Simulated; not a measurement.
# LaYN2: a single-point run

Aim: a sound single-point run of LaYN2. The structure is shown as the input types it. The cell is built on a prototype (ordering on rocksalt) and needn't be the phase found in nature.

Computed with an electronic-structure code (density functional or hybrid calculation with the settings of its input, plane waves (as first typed), unless a step's input says otherwise).

1 further run of the same task is left out (it didn't finish).

### Step 1. Starting point

Symmetry: P4/mmm, No. 123, tetragonal system. Conventional cell: a = 3.620 Å, b = 3.620 Å, c = 5.116 Å, α = 90.00°, β = 90.00°, γ = 90.00°. Around Y (site symmetry 4/mmm) lie 6 N at 2.56 Å. Around N (site symmetry 4/mmm) lie 2 Y at 2.56 Å and 4 La at 2.56 Å. La (site symmetry 4/mmm) is surrounded by 6 N at 2.56 Å. Around N (site symmetry 4/mmm) lie 2 La at 2.56 Å and 4 Y at 2.56 Å.

As a file:

```cif
data_structure
_symmetry_space_group_name_H-M 'P4/mmm'
_symmetry_Int_Tables_number 123
_cell_length_a 3.6203
_cell_length_b 3.6203
_cell_length_c 5.1160
_cell_angle_alpha 90.000
_cell_angle_beta 90.000
_cell_angle_gamma 90.000
_cell_volume 67.05
loop_
_atom_site_label
_atom_site_type_symbol
_atom_site_symmetry_multiplicity
_atom_site_Wyckoff_symbol
_atom_site_fract_x
_atom_site_fract_y
_atom_site_fract_z
_atom_site_occupancy
Y1 Y 1 a 0.00000 0.00000 0.00000 1
N1 N 1 b 0.00000 0.00000 0.50000 1
La1 La 1 d 0.50000 0.50000 0.50000 1
N2 N 1 c 0.50000 0.50000 0.00000 1
```

### Step 2. Running it

input.yaml reads:

```yaml
crystal:
  lattice:
    - [3.6203330042, 0.0, 0.0]
    - [0.0, 3.6203330042, 0.0]
    - [0.0, 0.0, 5.1160201338]
  atoms:
    - { symbol: "Y", position: [0.0, 0.0, 0.0] }
    - { symbol: "N", position: [0.0, 0.0, 0.5] }
    - { symbol: La, position: [0.5, 0.5, 0.5] }
    - { symbol: "N", position: [0.5, 0.5, 0.0] }
kpoints:
  mp_grid: { grid: [6, 6, 4] }
hamiltonian:
  xc: pbe
scf:
  occupations: { method: fermi_dirac, width: 0.02 }
  n_extra_bands: 5
  max_iter: 98
output:
  forces: true
  stress: true
  eigenvalues: true
basis:
  ecutrho_ratio: 1
```

Run with:

```sh
> dft run input.yaml --threads 4 --pin off --max-ram 3686MiB --backend cpu --events-out ev --progress --plain --runs-dir out
```

Q: Will this input give a usable result? If not, why, and what should change?

The run converged and reported no error, with warnings (cutoff below recommended). Its log warns: «basis.ecutrho_ratio = 1 (ecutrho = 420 eV) is below the records' recommended 1680 eV»

In the input, basis.ecutrho_ratio is 1. The grid or cutoff for the density and potential is too coarse for the wavefunction basis: a density holds Fourier components up to twice the waves' wavevector.

Run again and compare: delete basis.ecutrho_ratio (the default then holds).

Run times: of two timed runs behind this (inputs of 4 atoms), the shorter took 1.5 s of wall time and the longer 2 s, on 4 threads of Arm Neoverse N1. Among them: PBE single point, 1.5 s. The hosts were shared, so the times are rough. The program was a development build.
